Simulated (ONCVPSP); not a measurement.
# Pseudopotential generation for Ga: ONCV, PBE

Aim: build the potential from the settings below, then test how well it stands in for the atom: other configurations, scattering, ghost states and the plane-wave cutoff that it needs.

Method: ONCVPSP 4.0.1.1 (patched build), PBE, scalar-relativistic.

## 1. The atom and the settings

The settings as typed:

```
element                 : gallium (Ga, Z = 31)
type                    : optimised norm-conserving Vanderbilt (ONCV)
frozen core             : [Ne] 3s2
valence charge          : 19
reference configuration : 3p6 3d10 4s2 4p0.5 (charge +0.5)
partial waves           : 4s: rc 1.50 bohr, ncon 4, nbas 8, qcut 5.4 1/bohr, 1 projector; 3p+4p: rc 1.30 bohr, ncon 4, nbas 7, qcut 10.2 1/bohr, 2 projectors; 3d: rc 0.90 bohr, ncon 3, nbas 7, qcut 17.1 1/bohr, 2 projectors, debl 3.2 Ha
local potential         : polynomial inside 0.70 bohr (lpopt 5, dvloc0 1 Ha)
core correction         : not asked for
```

An earlier all-electron run gives the scale for the radii.

All-electron outer shells of the reference configuration (PBE, scalar-relativistic, ld1.x):

```csv
shell,level (eV),outermost node (bohr),outermost maximum (bohr)
2p,-1102.67,–,0.15
3s,-151.96,0.27,0.56
3p,-102.70,0.24,0.56
3d,-22.99,–,0.53
4s,-12.43,0.81,1.87
4p,-5.62,0.87,2.41
```

## 2. The generation run

Ga.dat reads:

```
# ATOM AND REFERENCE CONFIGURATION
# atsym  z   nc   nv     iexc    psfile
  Ga 31.00    4    4        4      upf
#
#   n    l    f
    1    0    2.00
    2    0    2.00
    2    1    6.00
    3    0    2.00
    3    1    6.00
    3    2   10.00
    4    0    2.00
    4    1    0.50
#
# PSEUDOPOTENTIAL AND OPTIMIZATION
# lmax
    2
#
#   l,   rc,      ep,       ncon, nbas, qcut
    0    1.50    0.00    4    8    5.40
    1    1.30    0.00    4    7   10.20
    2    0.90    0.00    3    7   17.10
#
# LOCAL POTENTIAL
# lloc, lpopt,  rc(5),   dvloc0
    4    5    0.70    1.00
#
# VANDERBILT-KLEINMAN-BYLANDER PROJECTORs
# l, nproj, debl
    0    1    3.00
    1    2    1.80
    2    2    3.20
#
# MODEL CORE CHARGE
# icmod, fcfact, rcfact
    0    0.00    0.00
#
# LOG DERIVATIVE ANALYSIS
# epsh1, epsh2, depsh
   -5.00    5.00    0.04
#
# OUTPUT GRID
# rlmax, drl
    6.00    0.01
#
# TEST CONFIGURATIONS
# ncnf
    4
# nvcnf
#   n    l    f
    4
    3    1    6.00
    3    2   10.00
    4    0    2.00
    4    1    1.00
#
    4
    3    1    6.00
    3    2   10.00
    4    0    2.00
    4    1    0.00
#
    4
    3    1    6.00
    3    2   10.00
    4    0    1.00
    4    1    0.00
#
    4
    3    1    6.00
    3    2   10.00
    4    0    0.00
    4    1    0.00
#
```

Command:

```bash
oncvpsp.x < Ga.dat > Ga.out
```

What the program wrote to Ga.out (without the consistency checks and plot data):

```text
ONCVPSP  (Optimized Norm-Conservinng Vanderbilt PSeudopotential)
scalar-relativistic version 4.0.1.1, modified

#   n    l    f        energy (Ha)
    1    0    2.00    -3.7608604E+02
    2    0    2.00    -4.6530455E+01
    2    1    6.00    -4.0522482E+01
    3    0    2.00    -5.5845447E+00
    3    1    6.00    -3.7740885E+00
    3    2   10.00    -8.4483076E-01
    4    0    2.00    -4.5671221E-01
    4    1    0.50    -2.0660640E-01

Reference configufation results
  iterations    28
  all-electron total energy (Ha)   -1.94386319D+03

Begin loop to  construct optimized pseudo wave functions
and semi-local pseudopoentials for all angular momenta

Calculating optimized projector #   1

 for l=   0

    Fraction of norm inside rc  0.171005
    Optimizing pswf for qcut=   5.40 a_B^-1,  ecut=  14.58 Ha
    Residual kinetic energy error=  3.12D-04 Ha

    Energy error per electron        Cutoff
         Ha          eV             Ha
         0.01000     0.27211        4.78
         0.00100     0.02721        7.47
         0.00010     0.00272       56.97
         0.00001     0.00027       80.28

Calculating optimized projector #   1

 for l=   1

    Fraction of norm inside rc  0.969971
    Optimizing pswf for qcut=  10.18 a_B^-1,  ecut=  51.87 Ha
    Residual kinetic energy error=  1.63D-05 Ha

    Energy error per electron        Cutoff
         Ha          eV             Ha
         0.01000     0.27211       34.99
         0.00100     0.02721       42.05
         0.00010     0.00272       47.41
         0.00001     0.00027       61.02

Calculating optimized projector #   2

 for l=   1

    Fraction of norm inside rc  0.035312
    Optimizing pswf for qcut=  10.18 a_B^-1,  ecut=  51.87 Ha
    Residual kinetic energy error=  4.52D-06 Ha

    Energy error per electron        Cutoff
         Ha          eV             Ha
         0.01000     0.27211       25.16
         0.00100     0.02721       35.41
         0.00010     0.00272       43.36
         0.00001     0.00027       49.70

   Wellstate for l =  2  n =  5
     eigenvalue =   2.3552
     asymptotic potential =   2.8552
     half-point radius =  2.9125

Calculating optimized projector #   1

 for l=   2

    Fraction of norm inside rc  0.676938
    Optimizing pswf for qcut=  17.12 a_B^-1,  ecut= 146.59 Ha
    Residual kinetic energy error=  2.84D-06 Ha

    Energy error per electron        Cutoff
         Ha          eV             Ha
         0.01000     0.27211       97.48
         0.00100     0.02721      114.86
         0.00010     0.00272      128.54
         0.00001     0.00027      139.01

Calculating optimized projector #   2

 for l=   2

    Fraction of norm inside rc  0.044656
    Optimizing pswf for qcut=  17.12 a_B^-1,  ecut= 146.59 Ha
    Residual kinetic energy error=  1.52D-06 Ha

    Energy error per electron        Cutoff
         Ha          eV             Ha
         0.01000     0.27211       85.15
         0.00100     0.02721      107.13
         0.00010     0.00272      123.96
         0.00001     0.00027      136.33

Construct Vanderbilt / Kleinmman-Bylander projectors

B matrix Hermiticity error, ll=   1
   1   2    3.4410E-04

  Orthonormal projector coefficients  9.0259E+00 -1.6208E+00

B matrix Hermiticity error, ll=   2
   1   2   -4.2045E-04

  Orthonormal projector coefficients -1.5297E+01 -4.0099E+00

Pseudoatom total energy -199.282997

Diagnostic tests using Vanderbilt-Kleinman-Bylander pseudopotentials
  1 or more projectors used as specified by nproj input data

   l    rcore       rmatch      e in        delta e   norm test  slope test

   0   1.5050309   1.5507269  -0.4567122   0.0000004   1.0000039   0.9999961

   1   1.3037487   1.3433333  -3.7740885  -0.0000115   1.0002628   1.0002498
   1   1.3037487   1.3433333  -0.2066064   0.0000056   1.0000434   1.0000407

   2   0.9051427   0.9326248  -0.8448308  -0.0000596   1.0001772   1.0001561
   2   0.9051427   0.9326248   2.3551692  -0.0000085   1.0004978   1.0004978

 Testing for bound ghosts
   n   l    E NL Schr. Eq   E Basis Diag.   E Cutoff

       0                      -11.682880     81.90  WARNING - GHOST(-)
   1   0       -0.456712       -0.430254     81.90

   2   1       -3.774100       -3.774097    132.12
   3   1       -0.206601       -0.044810    132.12

   3   2       -0.844890       -0.832160    314.91

 Testing for highly-localized positive-energy ghosts
       l    <radius>/rc     E Basis Diag.   E Cutoff

Test configuration 0

   n   l     f        eae           eps        diff
   1   0  2.0000 -376.08603799
   2   0  2.0000  -46.53045542
   2   1  6.0000  -40.52248217
   3   0  2.0000   -5.58454472
   3   1  6.0000   -3.77408849   -3.77409996   -1.15D-05
   3   2 10.0000   -0.84483076   -0.84489039   -5.96D-05
   4   0  2.0000   -0.45671221   -0.45671183    3.82D-07
   4   1  0.5000   -0.20660640   -0.20660078    5.62D-06

    Total energies and differences
      AE_ref= -1.94386319D+03  AE_tst= -1.94386319D+03  dif=  0.00D+00
      PS_ref= -1.99282997D+02  PS_tst= -1.99282997D+02  dif=  1.56D-12
      PSP excitation error= -1.56D-12

Test configuration 1

   n   l     f        eae           eps        diff
   1   0  2.0000 -375.94425129
   2   0  2.0000  -46.38958798
   2   1  6.0000  -40.38149478
   3   0  2.0000   -5.44352838
   3   1  6.0000   -3.63301169   -3.63280512    2.07D-04
   3   2 10.0000   -0.70391502   -0.70376622    1.49D-04
   4   0  2.0000   -0.32885947   -0.32890867   -4.92D-05
   4   1  1.0000   -0.09478380   -0.09479431   -1.05D-05

    Total energies and differences
      AE_ref= -1.94386319D+03  AE_tst= -1.94393780D+03  dif= -7.46D-02
      PS_ref= -1.99282997D+02  PS_tst= -1.99357620D+02  dif= -7.46D-02
      PSP excitation error=  1.15D-05

Test configuration 2

   n   l     f        eae           eps        diff
   1   0  2.0000 -376.25088414
   2   0  2.0000  -46.69347132
   2   1  6.0000  -40.68571976
   3   0  2.0000   -5.74784119
   3   1  6.0000   -3.93746457   -3.93764267   -1.78D-04
   3   2 10.0000   -1.00775638   -1.00799078   -2.34D-04
   4   0  2.0000   -0.60019325   -0.60008648    1.07D-04

    Total energies and differences
      AE_ref= -1.94386319D+03  AE_tst= -1.94372876D+03  dif=  1.34D-01
      PS_ref= -1.99282997D+02  PS_tst= -1.99148572D+02  dif=  1.34D-01
      PSP excitation error=  8.66D-07

Test configuration 3

   n   l     f        eae           eps        diff
   1   0  2.0000 -376.70002363
   2   0  2.0000  -47.13262576
   2   1  6.0000  -41.12570041
   3   0  2.0000   -6.19075951
   3   1  6.0000   -4.38038008   -4.37658146    3.80D-03
   3   2 10.0000   -1.44638641   -1.44319322    3.19D-03
   4   0  1.0000   -0.95804225   -0.95832176   -2.80D-04

    Total energies and differences
      AE_ref= -1.94386319D+03  AE_tst= -1.94295231D+03  dif=  9.11D-01
      PS_ref= -1.99282997D+02  PS_tst= -1.98371565D+02  dif=  9.11D-01
      PSP excitation error= -5.53D-04

Test configuration 4

   n   l     f        eae           eps        diff
   1   0  2.0000 -377.19909805
   2   0  2.0000  -47.61802530
   2   1  6.0000  -41.61222923
   3   0  2.0000   -6.67975099
   3   1  6.0000   -4.86901895   -4.86089709    8.12D-03
   3   2 10.0000   -1.92878097   -1.92195006    6.83D-03

    Total energies and differences
      AE_ref= -1.94386319D+03  AE_tst= -1.94180310D+03  dif=  2.06D+00
      PS_ref= -1.99282997D+02  PS_tst= -1.97221865D+02  dif=  2.06D+00
      PSP excitation error= -1.04D-03
```


Partial waves on a coarse radial grid (AE all-electron, PS pseudo):

```tsv
r (bohr)	4s AE	4s PS
0.075	0.0500	0.0065
0.150	0.1963	0.0146
0.225	0.0847	0.0254
0.300	-0.1010	0.0393
0.375	-0.2459	0.0565
0.450	-0.3158	0.0774
0.525	-0.3155	0.1026
0.600	-0.2640	0.1327
0.675	-0.1798	0.1685
0.750	-0.0787	0.2094
0.825	0.0284	0.2543
0.900	0.1341	0.3017
0.975	0.2338	0.3502
1.050	0.3248	0.3989
1.125	0.4059	0.4476
1.200	0.4766	0.4963
1.275	0.5370	0.5441
1.350	0.5875	0.5891
1.425	0.6288	0.6290
1.500	0.6617	0.6617
1.575	0.6869	0.6869
1.650	0.7054	0.7054
1.725	0.7177	0.7177
1.800	0.7246	0.7246
1.875	0.7267	0.7267
1.950	0.7247	0.7247
```

## 3. Transferability, from the output's test configurations

Energies count from the reference configuration 3p6 3d10 4s2 4p0.5; the error is all-electron less pseudo.

```csv
valence configuration,charge,ΔE all-electron (eV),error AE − PS (meV)
3p6 3d10 4s2 4p1,0,-2.030,+0.3
3p6 3d10 4s2 4p0,+1,3.658,0.0
3p6 3d10 4s1 4p0,+2,24.786,-15
3p6 3d10 4s0 4p0,+3,56.058,-28
```

## 4. Does it scatter like the atom?

Taken from the files of the generation run. The phase is arctan(r·R′/R) of the radial function R, unwrapped, with energies in Ha. A pole is an energy at which the radial function vanishes at the test radius. The pseudo phase is shifted by a multiple of π to meet the all-electron one at the reference energy. Levels narrower than the energy grid can be missing from the poles. The last column is the largest difference on the grid between −0.5 and +0.5 Ha.

| channel | radius (bohr) | reference (Ha) | poles AE | poles PS | window around the reference with phases within 0.05 rad (Ha) | largest difference near zero (rad) |
| --- | --- | --- | --- | --- | --- | --- |
| s | 1.52 | -0.46 | 4.25 | 2.47 | -4.3 to 1.1 | 0.022 |
| p | 1.32 | -0.21 | -3.42 | -3.42 | the whole range | 0.000 |
| d | 0.92 | -0.84 | 1.65 | 1.65 | the whole range | 0.000 |

Phases (rad) along the scan:

```tsv
E (Ha)	s AE	s PS	p AE	p PS
-4.96	1.346	1.266	0.971	0.971
-4.48	1.294	1.241	0.532	0.532
-4.00	1.252	1.210	-0.957	-0.957
-3.52	1.207	1.170	-1.524	-1.524
-3.04	1.151	1.117	-1.694	-1.694
-2.56	1.075	1.044	-1.787	-1.787
-2.08	0.966	0.938	-1.860	-1.860
-1.60	0.793	0.769	-1.931	-1.930
-1.12	0.500	0.485	-2.010	-2.010
-0.64	0.024	0.022	-2.110	-2.110
-0.16	-0.518	-0.523	-2.248	-2.248
0.32	-0.900	-0.922	-2.451	-2.451
0.80	-1.124	-1.163	-2.760	-2.760
1.28	-1.260	-1.317	-3.182	-3.181
1.76	-1.350	-1.428	-3.613	-3.612
2.24	-1.415	-1.524	-3.937	-3.935
2.72	-1.464	-1.627	-4.148	-4.146
3.20	-1.503	-1.787	-4.288	-4.286
3.68	-1.536	-2.227	-4.384	-4.382
4.16	-1.566	-3.682	-4.454	-4.452
4.64	-1.593	-4.279	-4.507	-4.505
```

## 5. Plane-wave cutoff and ghosts

From the same output: the cutoffs (Ha) at which the residual kinetic energy of the hardest occupied pseudo-wave falls to 1 and 0.1 mHa per electron are 115 Ha and 129 Ha.

The program's own ghost test: GHOST(-) flagged for s at -317.9 eV; no localised positive-energy state flagged.

Cutoff (Ha) at which the first wave of each channel reaches a given error (Ha per electron):

```tsv
error	s	p	d
1.0e-02	4.8	35.0	97.5
3.2e-03	6.0	38.6	106.7
1.0e-03	7.5	42.1	114.9
3.2e-04	14.5	45.0	122.1
1.0e-04	57.0	47.4	128.5
3.2e-05	73.0	50.3	133.9
1.0e-05	80.3	61.0	139.0
```

## 6. What came out

| quantity | value |
| --- | --- |
| cutoffs for 1 and 0.1 mHa per electron, occupied waves | 115 Ha and 129 Ha |
| bound ghosts | s at -317.91 eV |
| GHOST(+) flags | none at low energy |
| largest test error (AE − PS) | -28 meV, for 3p6 3d10 4s0 4p0 |
| largest phase difference near zero energy, channels read | 0.022 rad |

What this shows: It has a bound ghost (s), a state that the atom doesn't have, and that rules the file out. The worst unpolarised test, 3p6 3d10 4s0 4p0, is off by 28 meV on 56.1 eV; by total energies transferability rates as fair. That test lies far up in energy; among those under 40 eV, nearer to bonding, the largest error is 15 meV. It counts as very hard, with 115 Ha needed at the looser tolerance. At the looser tolerance the 3d wave is the slowest; 3p needs 42 Ha. Near zero energy the phases of the channels with partial waves agree within 0.022 rad.

Timing: a run of the ONCVPSP calculation behind this took 2.6 s of wall time on one thread of Intel Xeon 6975P-C. The machine was shared, so the time is rough.
